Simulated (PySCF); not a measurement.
**Solver options tried on CaH⁻**

Aim: find out which solver settings change the answer for CaH⁻.

The runs use PySCF 2.14.0; method and basis as typed in the scripts.

1 further run of the same task is left out (it didn't finish).

## Step 1: The system as given

CaH⁻: 2 atoms, charge -1, spin multiplicity 1.

Bond lengths: Ca1–H2 2.010 Å.

## Step 2: The base run

The input, input.py:

```python
from pyscf import gto, scf, mp

mol = gto.M(
    atom='Ca 0 0 0; H 0 0 2.01',
    basis='3-21g',
    charge=-1,
    spin=0,
    symmetry=True,
    verbose=4,
)
mf = scf.RHF(mol)
mf.kernel()
mp.MP2(mf, frozen=5).kernel()
mf.dip_moment()
print('orbital energies (hartree):', mf.mo_energy[..., max(0, mol.nelec[1]-3):mol.nelec[0]+3].round(4))
```

Command:

```bash
OMP_NUM_THREADS=1 python input.py
```

The log of this run is left out.

It gives: E(SCF) = -673.932135 Eh, 7 cycles, E(MP2) − E(SCF) = -0.02119 Eh.

The bond length is a typed value, not an optimised one. The dipole of an ion depends on the origin.

## Step 3: Smearing width 0.005 hartree

Run 1 changes smearing width: none → 0.005 hartree; step after the SCF: mp2 → none.

input.py: that of step 2 with these lines changed.

```diff
@@ -1,2 +1,2 @@
-from pyscf import gto, scf, mp
+from pyscf import gto, scf
 
@@ -11,4 +11,4 @@
 mf = scf.RHF(mol)
+mf = scf.addons.smearing_(mf, sigma=0.005, method='fermi')
 mf.kernel()
-mp.MP2(mf, frozen=5).kernel()
 mf.dip_moment()
```

Command:

```bash
OMP_NUM_THREADS=1 python input.py
```

The program printed:

```text
PySCF version 2.14.0

[INPUT] verbose = 4
[INPUT] num. atoms = 2
[INPUT] num. electrons = 22
[INPUT] charge = -1
[INPUT] spin (= nelec alpha-beta = 2S) = 0
[INPUT] symmetry True subgroup None
[INPUT] Mole.unit = angstrom
[INPUT] Symbol           X                Y                Z      unit          X                Y                Z       unit  Magmom
[INPUT]  1 Ca     0.000000000000   0.000000000000   0.000000000000 AA    0.000000000000   0.000000000000   0.000000000000 Bohr   0.0
[INPUT]  2 H      0.000000000000   0.000000000000   2.010000000000 AA    0.000000000000   0.000000000000   3.798349510376 Bohr   0.0

nuclear repulsion = 5.26544488477612
point group symmetry = Coov
symmetry origin: [0.         0.         0.18087379]
symmetry axis x: [1. 0. 0.]
symmetry axis y: [0. 1. 0.]
symmetry axis z: [0. 0. 1.]
num. orbitals of irrep A1 = 11
num. orbitals of irrep E1x = 4
num. orbitals of irrep E1y = 4
number of shells = 11
number of NR pGTOs = 42
number of NR cGTOs = 19
basis = 3-21g
ecp = {}

******** <class 'pyscf.scf.smearing.SmearingSymAdaptedRHF'> ********
method = SmearingSymAdaptedRHF
initial guess = minao
damping factor = 0
level_shift factor = 0
DIIS = <class 'pyscf.scf.diis.CDIIS'>
diis_start_cycle = 1
diis_space = 8
diis_damp = 0
SCF conv_tol = 1e-09
SCF conv_tol_grad = None
SCF max_cycles = 50
direct_scf = True
direct_scf_tol = 1e-13
Freeze 0 electrons in irreps []
    22 free electrons in irreps A1 E1x E1y
Set gradient conv threshold to 3.16228e-05
Initial guess from minao.
init E= -673.342710745481
    sigma = 0.005  Optimized mu = -0.0411696826429  entropy = 0.000362171879241
    Total E(T) = -673.900514780271  Free energy = -673.900516591131  E0 = -673.900515685701
cycle= 1 E= -673.900514780271  delta_E= -0.558  |g|= 0.114  |ddm|= 1.16
    sigma = 0.005  Optimized mu = 0.0822597427977  entropy = 3.08079090987e-05
    Total E(T) = -673.929910201708  Free energy = -673.929910355747  E0 = -673.929910278728
cycle= 2 E= -673.929910201708  delta_E= -0.0294  |g|= 0.0283  |ddm|= 0.975
    sigma = 0.005  Optimized mu = 0.0698863681727  entropy = 2.00452289101e-05
    Total E(T) = -673.931897480934  Free energy = -673.93189758116  E0 = -673.931897531047
cycle= 3 E= -673.931897480934  delta_E= -0.00199  |g|= 0.00545  |ddm|= 0.281
    sigma = 0.005  Optimized mu = 0.0672254782764  entropy = 2.17353784004e-05
    Total E(T) = -673.932130578406  Free energy = -673.932130687083  E0 = -673.932130632744
cycle= 4 E= -673.932130578406  delta_E= -0.000233  |g|= 0.000675  |ddm|= 0.123
    sigma = 0.005  Optimized mu = 0.0673789699576  entropy = 2.23041009554e-05
    Total E(T) = -673.93213436435  Free energy = -673.932134475871  E0 = -673.932134420111
cycle= 5 E= -673.93213436435  delta_E= -3.79e-06  |g|= 0.000105  |ddm|= 0.014
    sigma = 0.005  Optimized mu = 0.0673617282496  entropy = 2.22723553795e-05
    Total E(T) = -673.932134442587  Free energy = -673.932134553949  E0 = -673.932134498268
cycle= 6 E= -673.932134442587  delta_E= -7.82e-08  |g|= 9.44e-06  |ddm|= 0.00249
    sigma = 0.005  Optimized mu = 0.0673599825231  entropy = 2.22832207825e-05
    Total E(T) = -673.932134442814  Free energy = -673.93213455423  E0 = -673.932134498522
cycle= 7 E= -673.932134442814  delta_E= -2.27e-10  |g|= 1.52e-06  |ddm|= 0.00014
    sigma = 0.005  Optimized mu = 0.0673592853132  entropy = 2.2282106487e-05
    Total E(T) = -673.932134442835  Free energy = -673.932134554246  E0 = -673.932134498541
Extra cycle  E= -673.932134442835  delta_E= -2.1e-11  |g|= 5.77e-07  |ddm|= 3.17e-05
converged SCF energy = -673.932134442835

WARN: System has nonzero charge -1; the dipole moment is origin-dependent.
Location of origin: [0. 0. 0.]

Dipole moment(X, Y, Z, Debye):  0.00000,  0.00000,  3.96152
orbital energies (hartree): [-1.1657 -0.1847 -0.0071  0.1453  0.1453  0.1953]
```

Run time: 0.53 s. Hardware: 1 thread of Arm Neoverse V2, shared host.

Result: E(SCF) = -673.932134 Eh (no change), 7 cycles.

The energy is that at the smeared occupations, without the entropy term.

## Step 4: Smearing width 0.2 hartree

Run 2 changes smearing width: none → 0.2 hartree; step after the SCF: mp2 → none.

input.py: that of step 2 with these lines changed.

```diff
@@ -1,2 +1,2 @@
-from pyscf import gto, scf, mp
+from pyscf import gto, scf
 
@@ -11,4 +11,4 @@
 mf = scf.RHF(mol)
+mf = scf.addons.smearing_(mf, sigma=0.2, method='fermi')
 mf.kernel()
-mp.MP2(mf, frozen=5).kernel()
 mf.dip_moment()
```

Command:

```bash
OMP_NUM_THREADS=1 python input.py
```

The program printed:

```text
[... 46 set-up lines left out, the same as in an earlier log ...]
init E= -673.342710745481
    sigma = 0.2  Optimized mu = -0.250234549316  entropy = 8.72177853443
    Total E(T) = -673.34278229508  Free energy = -675.087138001966  E0 = -674.214960148523
cycle= 1 E= -673.34278229508  delta_E= -7.15e-05  |g|= 0.0725  |ddm|= 3.46
    sigma = 0.2  Optimized mu = -0.151025186561  entropy = 8.87031332121
    Total E(T) = -673.329838722881  Free energy = -675.103901387123  E0 = -674.216870055002
cycle= 2 E= -673.329838722881  delta_E= 0.0129  |g|= 0.0136  |ddm|= 0.334
    sigma = 0.2  Optimized mu = -0.152943499451  entropy = 8.91673884481
    Total E(T) = -673.321071739264  Free energy = -675.104419508226  E0 = -674.212745623745
cycle= 3 E= -673.321071739264  delta_E= 0.00877  |g|= 0.00397  |ddm|= 0.0809
    sigma = 0.2  Optimized mu = -0.15355211244  entropy = 8.91042034284
    Total E(T) = -673.322357748348  Free energy = -675.104441816917  E0 = -674.213399782633
cycle= 4 E= -673.322357748348  delta_E= -0.00129  |g|= 0.000238  |ddm|= 0.0151
    sigma = 0.2  Optimized mu = -0.153213947971  entropy = 8.91175175385
    Total E(T) = -673.322091716235  Free energy = -675.104442067005  E0 = -674.21326689162
cycle= 5 E= -673.322091716235  delta_E= 0.000266  |g|= 0.000103  |ddm|= 0.00135
    sigma = 0.2  Optimized mu = -0.153255667974  entropy = 8.91163553204
    Total E(T) = -673.322114975618  Free energy = -675.104442082026  E0 = -674.213278528822
cycle= 6 E= -673.322114975618  delta_E= -2.33e-05  |g|= 1.35e-05  |ddm|= 0.000456
    sigma = 0.2  Optimized mu = -0.153257567013  entropy = 8.91162996243
    Total E(T) = -673.32211608976  Free energy = -675.104442082245  E0 = -674.213279086003
cycle= 7 E= -673.32211608976  delta_E= -1.11e-06  |g|= 8.26e-07  |ddm|= 5.83e-05
    sigma = 0.2  Optimized mu = -0.15325747095  entropy = 8.9116299589
    Total E(T) = -673.322116090467  Free energy = -675.104442082247  E0 = -674.213279086357
cycle= 8 E= -673.322116090467  delta_E= -7.07e-10  |g|= 1.65e-08  |ddm|= 3.18e-06
    sigma = 0.2  Optimized mu = -0.1532574852  entropy = 8.91162995862
    Total E(T) = -673.322116090524  Free energy = -675.104442082248  E0 = -674.213279086386
Extra cycle  E= -673.322116090524  delta_E= -5.64e-11  |g|= 2.28e-09  |ddm|= 1.03e-07
converged SCF energy = -673.322116090524

WARN: System has nonzero charge -1; the dipole moment is origin-dependent.
Location of origin: [0. 0. 0.]

Dipole moment(X, Y, Z, Debye):  0.00000,  0.00000,  0.30364
orbital energies (hartree): [-1.2751 -0.2136  0.0463  0.1011  0.1011  0.1377]
```

Run time: 0.53 s. Hardware: 1 thread of Arm Neoverse V2, shared host.

The smearing width (0.2 hartree) was meant as a poor choice, so the numbers below may not describe CaH⁻ as the base run means it. Result: E(SCF) = -673.322116 Eh, 8 cycles.

The energy is that at the smeared occupations, without the entropy term.

## Step 5: Second-order solver on

Run 3 changes second-order solver: off → on.

input.py: that of step 2 with these lines changed.

```diff
@@ -11,2 +11,3 @@
 mf = scf.RHF(mol)
+mf = mf.newton()
 mf.kernel()
```

Command:

```bash
OMP_NUM_THREADS=1 python input.py
```

The program printed:

```text
[... 30 set-up lines left out, the same as in an earlier log ...]
******** <class 'pyscf.soscf.newton_ah.SecondOrderSymAdaptedRHF'> ********
method = SecondOrderSymAdaptedRHF
[... 12 set-up lines left out, the same as in an earlier log ...]
******** <class 'pyscf.scf.hf_symm.SymAdaptedRHF'> Newton solver flags ********
SCF tol = 1e-09
conv_tol_grad = None
max. SCF cycles = 50
[... 2 set-up lines left out, the same as in an earlier log ...]
max_cycle_inner = 12
max_stepsize = 0.05
ah_start_tol = 1e+09
ah_level_shift = 0
ah_conv_tol = 1e-12
ah_lindep = 1e-14
ah_start_cycle = 1
ah_max_cycle = 40
ah_grad_trust_region = 2.5
kf_interval = 4
kf_trust_region = 5
canonicalization = True
Set conv_tol_grad to 3.16228e-05
[... 1 set-up line left out, the same as in an earlier log ...]
HOMO (A1) = -0.100634450363766  LUMO (E1y) = 0.0217618474814408  gap/eV = 3.33057
Initial guess E= -673.900516804003  |g|= 0.161693
macro= 0  E= -673.932099638511  delta_E= -0.0315828  |g|= 0.0177004  3 KF 10 JK
macro= 1  E= -673.932134547381  delta_E= -3.49089e-05  |g|= 0.000346891  2 KF 8 JK
macro= 2  E= -673.932134547381  delta_E= -2.27374e-13  |g|= 3.55846e-06  1 KF 2 JK
Canonicalize SCF orbitals
macro X = 3  E=-673.932134547381  |g|= 3.55846e-06  total 7 KF 24 JK
converged SCF energy = -673.932134547381

******** <class 'pyscf.mp.mp2.RMP2'> ********
nocc = 6, nmo = 14
frozen orbitals 5
E(RMP2) = -673.95332274562  E_corr = -0.021188198239137
E(SCS-RMP2) = -673.956949155111  E_corr = -0.024814607730685
E_corr(same-spin) = -0.000705265564937787
E_corr(oppo-spin) = -0.0204829326741992

WARN: System has nonzero charge -1; the dipole moment is origin-dependent.
Location of origin: [0. 0. 0.]

Dipole moment(X, Y, Z, Debye):  0.00000,  0.00000,  3.96152
orbital energies (hartree): [-1.1657 -0.1847 -0.0071  0.1452  0.1452  0.1953]
```

It took 0.59 s on 1 thread of Arm Neoverse V2, shared host.

Outcome: E(SCF) = -673.932135 Eh (no change), 3 macro-iterations, E(MP2) − E(SCF) = -0.02119 Eh.

## Step 6: Level shift 1 hartree

Run 4 changes level shift: none → 1 hartree.

input.py: that of step 2 with these lines changed.

```diff
@@ -11,2 +11,3 @@
 mf = scf.RHF(mol)
+mf.level_shift = 1.0
 mf.kernel()
```

Command:

```bash
OMP_NUM_THREADS=1 python input.py
```

The program printed:

```text
[... 28 set-up lines left out, the same as in an earlier log ...]
******** <class 'pyscf.scf.hf_symm.SymAdaptedRHF'> ********
method = SymAdaptedRHF
[... 2 set-up lines left out, the same as in an earlier log ...]
level_shift factor = 1.0
[... 13 set-up lines left out, the same as in an earlier log ...]
init E= -673.342710745481
HOMO (A1) = 0.500125521345213  LUMO (E1y) = 1.02175958845457  gap/eV = 14.19439
cycle= 1 E= -673.838621716372  delta_E= -0.496  |g|= 0.306  |ddm|= 1.27
HOMO (A1) = 0.051232333482035  LUMO (E1y) = 1.16187796969073  gap/eV = 30.22221
cycle= 2 E= -673.877198386055  delta_E= -0.0386  |g|= 0.178  |ddm|= 0.381
HOMO (A1) = 0.0218876759905759  LUMO (E1y) = 1.15803607679492  gap/eV = 30.91617
cycle= 3 E= -673.895541230994  delta_E= -0.0183  |g|= 0.125  |ddm|= 0.308
HOMO (A1) = 0.0112226809512563  LUMO (E1y) = 1.15084956660722  gap/eV = 31.01083
cycle= 4 E= -673.908760646827  delta_E= -0.0132  |g|= 0.0956  |ddm|= 0.332
HOMO (A1) = 0.00353378565528795  LUMO (E1y) = 1.14934438549343  gap/eV = 31.17909
cycle= 5 E= -673.916966126217  delta_E= -0.00821  |g|= 0.0753  |ddm|= 0.263
HOMO (A1) = 0.00197345955606432  LUMO (E1y) = 1.14777227515446  gap/eV = 31.17877
cycle= 6 E= -673.92215700935  delta_E= -0.00519  |g|= 0.0598  |ddm|= 0.205
HOMO (A1) = -0.00246281073705878  LUMO (E1y) = 1.14676156582419  gap/eV = 31.27199
cycle= 7 E= -673.925520620625  delta_E= -0.00336  |g|= 0.0478  |ddm|= 0.163
HOMO (A1) = -0.00255684992817473  LUMO (E1y) = 1.14567307473477  gap/eV = 31.24493
cycle= 8 E= -673.927775517269  delta_E= -0.00225  |g|= 0.0382  |ddm|= 0.133
HOMO (A1) = -0.00490636115270648  LUMO (E1y) = 1.14531014255953  gap/eV = 31.29899
cycle= 9 E= -673.929260493918  delta_E= -0.00148  |g|= 0.0306  |ddm|= 0.107
HOMO (A1) = -0.00546463852484935  LUMO (E1y) = 1.14509112839699  gap/eV = 31.30822
cycle= 10 E= -673.930233603033  delta_E= -0.000973  |g|= 0.0246  |ddm|= 0.0851
HOMO (A1) = -0.00620599136678335  LUMO (E1y) = 1.14512716949861  gap/eV = 31.32937
cycle= 11 E= -673.930869138183  delta_E= -0.000636  |g|= 0.0198  |ddm|= 0.067
HOMO (A1) = -0.0064768802836781  LUMO (E1y) = 1.14514611843968  gap/eV = 31.33726
cycle= 12 E= -673.931284480999  delta_E= -0.000415  |g|= 0.016  |ddm|= 0.0526
HOMO (A1) = -0.00666859263168984  LUMO (E1y) = 1.14513528718171  gap/eV = 31.34218
cycle= 13 E= -673.931562403989  delta_E= -0.000278  |g|= 0.013  |ddm|= 0.0423
HOMO (A1) = -0.00688034471467258  LUMO (E1y) = 1.14510582520421  gap/eV = 31.34714
cycle= 14 E= -673.931748873152  delta_E= -0.000186  |g|= 0.0105  |ddm|= 0.0344
HOMO (A1) = -0.00695942895398183  LUMO (E1y) = 1.14512743176054  gap/eV = 31.34988
cycle= 15 E= -673.931873469871  delta_E= -0.000125  |g|= 0.00857  |ddm|= 0.0279
HOMO (A1) = -0.00699316266594607  LUMO (E1y) = 1.14518735678094  gap/eV = 31.35243
cycle= 16 E= -673.931957545574  delta_E= -8.41e-05  |g|= 0.00699  |ddm|= 0.0228
HOMO (A1) = -0.00701611373133693  LUMO (E1y) = 1.14521719232925  gap/eV = 31.35387
cycle= 17 E= -673.932014222899  delta_E= -5.67e-05  |g|= 0.0057  |ddm|= 0.0187
HOMO (A1) = -0.0070090643938574  LUMO (E1y) = 1.14521877990466  gap/eV = 31.35372
cycle= 18 E= -673.932052775091  delta_E= -3.86e-05  |g|= 0.00466  |ddm|= 0.0155
HOMO (A1) = -0.0070112933311246  LUMO (E1y) = 1.14524007081409  gap/eV = 31.35436
cycle= 19 E= -673.932078981963  delta_E= -2.62e-05  |g|= 0.00381  |ddm|= 0.0129
HOMO (A1) = -0.00703288231747612  LUMO (E1y) = 1.14523199206351  gap/eV = 31.35472
cycle= 20 E= -673.932096731686  delta_E= -1.77e-05  |g|= 0.00312  |ddm|= 0.0107
HOMO (A1) = -0.00704112953747371  LUMO (E1y) = 1.14523063546204  gap/eV = 31.35491
cycle= 21 E= -673.932108748425  delta_E= -1.2e-05  |g|= 0.00256  |ddm|= 0.00881
HOMO (A1) = -0.00705789430875159  LUMO (E1y) = 1.14523154847326  gap/eV = 31.35539
cycle= 22 E= -673.932116943941  delta_E= -8.2e-06  |g|= 0.00211  |ddm|= 0.00733
HOMO (A1) = -0.00706292572953959  LUMO (E1y) = 1.14523243879954  gap/eV = 31.35555
cycle= 23 E= -673.932122511506  delta_E= -5.57e-06  |g|= 0.00173  |ddm|= 0.00607
HOMO (A1) = -0.00706349704361253  LUMO (E1y) = 1.14524000445061  gap/eV = 31.35578
cycle= 24 E= -673.93212632744  delta_E= -3.82e-06  |g|= 0.00142  |ddm|= 0.0051
HOMO (A1) = -0.00706595288376599  LUMO (E1y) = 1.14524081809427  gap/eV = 31.35586
cycle= 25 E= -673.932128925733  delta_E= -2.6e-06  |g|= 0.00117  |ddm|= 0.00424
HOMO (A1) = -0.00706585417977879  LUMO (E1y) = 1.14524517358457  gap/eV = 31.35598
cycle= 26 E= -673.932130699335  delta_E= -1.77e-06  |g|= 0.000965  |ddm|= 0.00354
HOMO (A1) = -0.00706721390228671  LUMO (E1y) = 1.14524509241914  gap/eV = 31.35601
cycle= 27 E= -673.932131910651  delta_E= -1.21e-06  |g|= 0.000795  |ddm|= 0.00294
HOMO (A1) = -0.00706677956868429  LUMO (E1y) = 1.1452472410531  gap/eV = 31.35606
cycle= 28 E= -673.932132739259  delta_E= -8.29e-07  |g|= 0.000656  |ddm|= 0.00245
HOMO (A1) = -0.00706707077039725  LUMO (E1y) = 1.14524727688859  gap/eV = 31.35607
cycle= 29 E= -673.932133306582  delta_E= -5.67e-07  |g|= 0.000541  |ddm|= 0.00205
HOMO (A1) = -0.00706635692409785  LUMO (E1y) = 1.14524871220858  gap/eV = 31.35609
cycle= 30 E= -673.932133695396  delta_E= -3.89e-07  |g|= 0.000447  |ddm|= 0.00171
HOMO (A1) = -0.00706614624267932  LUMO (E1y) = 1.14524890877638  gap/eV = 31.35609
cycle= 31 E= -673.932133962197  delta_E= -2.67e-07  |g|= 0.000369  |ddm|= 0.00142
HOMO (A1) = -0.00706608944453446  LUMO (E1y) = 1.14524924131308  gap/eV = 31.35610
cycle= 32 E= -673.932134145216  delta_E= -1.83e-07  |g|= 0.000305  |ddm|= 0.00118
HOMO (A1) = -0.00706608901999406  LUMO (E1y) = 1.14524924195662  gap/eV = 31.35610
cycle= 33 E= -673.932134270844  delta_E= -1.26e-07  |g|= 0.000253  |ddm|= 0.000986
HOMO (A1) = -0.00706591186266792  LUMO (E1y) = 1.14524934667539  gap/eV = 31.35610
cycle= 34 E= -673.932134357118  delta_E= -8.63e-08  |g|= 0.000209  |ddm|= 0.00082
HOMO (A1) = -0.00706593396048794  LUMO (E1y) = 1.1452492500378  gap/eV = 31.35609
cycle= 35 E= -673.932134416342  delta_E= -5.92e-08  |g|= 0.000173  |ddm|= 0.000681
HOMO (A1) = -0.00706595673852162  LUMO (E1y) = 1.14524927260796  gap/eV = 31.35609
cycle= 36 E= -673.932134457076  delta_E= -4.07e-08  |g|= 0.000143  |ddm|= 0.000568
HOMO (A1) = -0.0070657662704674  LUMO (E1y) = 1.14524967084449  gap/eV = 31.35610
cycle= 37 E= -673.932134485169  delta_E= -2.81e-08  |g|= 0.000119  |ddm|= 0.000477
HOMO (A1) = -0.00706584081846495  LUMO (E1y) = 1.14524970474241  gap/eV = 31.35610
cycle= 38 E= -673.93213450451  delta_E= -1.93e-08  |g|= 9.83e-05  |ddm|= 0.000399
HOMO (A1) = -0.00706595639716845  LUMO (E1y) = 1.14524968640615  gap/eV = 31.35611
cycle= 39 E= -673.932134517829  delta_E= -1.33e-08  |g|= 8.14e-05  |ddm|= 0.000334
HOMO (A1) = -0.00706598155127036  LUMO (E1y) = 1.14524969609078  gap/eV = 31.35611
cycle= 40 E= -673.932134527006  delta_E= -9.18e-09  |g|= 6.75e-05  |ddm|= 0.000279
HOMO (A1) = -0.00706602858941086  LUMO (E1y) = 1.14524968828889  gap/eV = 31.35611
cycle= 41 E= -673.93213453333  delta_E= -6.32e-09  |g|= 5.6e-05  |ddm|= 0.000233
HOMO (A1) = -0.00706618602045328  LUMO (E1y) = 1.14524961563978  gap/eV = 31.35611
cycle= 42 E= -673.932134537687  delta_E= -4.36e-09  |g|= 4.65e-05  |ddm|= 0.000194
HOMO (A1) = -0.00706625117641613  LUMO (E1y) = 1.14524957496981  gap/eV = 31.35611
cycle= 43 E= -673.93213454069  delta_E= -3e-09  |g|= 3.86e-05  |ddm|= 0.000162
HOMO (A1) = -0.00706626194529747  LUMO (E1y) = 1.14524955782011  gap/eV = 31.35611
cycle= 44 E= -673.932134542761  delta_E= -2.07e-09  |g|= 3.2e-05  |ddm|= 0.000135
HOMO (A1) = -0.00706617152324229  LUMO (E1y) = 1.1452496394164  gap/eV = 31.35611
cycle= 45 E= -673.932134544189  delta_E= -1.43e-09  |g|= 2.66e-05  |ddm|= 0.000113
HOMO (A1) = -0.00706610537008334  LUMO (E1y) = 1.14524969217709  gap/eV = 31.35611
cycle= 46 E= -673.932134545178  delta_E= -9.88e-10  |g|= 2.21e-05  |ddm|= 9.38e-05
HOMO (A1) = -0.00706589893785114  LUMO (E1y) = 0.145250694564892  gap/eV = 4.14475
Extra cycle  E= -673.932134546881  delta_E= -1.7e-09  |g|= 1.03e-05  |ddm|= 0.000225
converged SCF energy = -673.932134546881

******** <class 'pyscf.mp.mp2.RMP2'> ********
nocc = 6, nmo = 14
frozen orbitals 5
E(RMP2) = -673.953322927039  E_corr = -0.021188380158748
E(SCS-RMP2) = -673.95694939189  E_corr = -0.024814845009079
E_corr(same-spin) = -0.000705243670867621
E_corr(oppo-spin) = -0.0204831364878804

WARN: System has nonzero charge -1; the dipole moment is origin-dependent.
Location of origin: [0. 0. 0.]

Dipole moment(X, Y, Z, Debye):  0.00000,  0.00000,  3.96099
orbital energies (hartree): [-1.1657 -0.1846 -0.0071  0.1453  0.1453  0.1953]
```

It took 0.71 s on 1 thread of Arm Neoverse V2, shared host.

Result: E(SCF) = -673.932135 Eh (no change), 46 cycles, E(MP2) − E(SCF) = -0.02119 Eh.

## Step 7: All runs together

```
                                     run  E(SCF) (hartree)  from base (eV)   cycles  gap (eV)                           after the SCF
                                    base       -673.932135               0        7      4.15  MP2 correlation -0.577 eV, core frozen
            smearing width 0.005 hartree       -673.932134          0.0000        7       n/a                                     n/a
smearing width 0.2 hartree (poor choice)       -673.322116  not comparable        8       n/a                                     n/a
                  second-order solver on       -673.932135          0.0000  3 macro      4.14  MP2 correlation -0.577 eV, core frozen
                   level shift 1 hartree       -673.932135          0.0000       46      4.15  MP2 correlation -0.577 eV, core frozen
```

Wall time on 1 thread of Arm Neoverse V2, shared host, start-up included: base 0.64 s; smearing width 0.005 hartree 0.53 s; smearing width 0.2 hartree (poor choice) 0.53 s; second-order solver on 0.59 s; level shift 1 hartree 0.71 s.

Distance from each run's final energy (log10 hartree) by cycle:

```
                                     run  cycle 1  cycle 2  cycle 3  cycle 5  cycle 8  cycle 12
                                    base     -1.5     -2.7     -3.6     -7.1     done      done
            smearing width 0.005 hartree     -1.5     -2.7     -3.6     -7.1     done      done
smearing width 0.2 hartree (poor choice)     -1.7     -2.1     -3.0     -4.6    -10.2      done
                  second-order solver on     -4.5    < -11    < -11     done     done      done
                   level shift 1 hartree     -1.0     -1.3     -1.4     -1.8     -2.4      -3.1
```

In words: The SCF energy stays the same, to the digits that matter, with smearing width 0.005 hartree or second-order solver on or level shift 1 hartree. The base needs 7 cycles and the run with level shift 1 hartree needs 46. Rows marked «poor choice» come from settings spoiled on purpose.
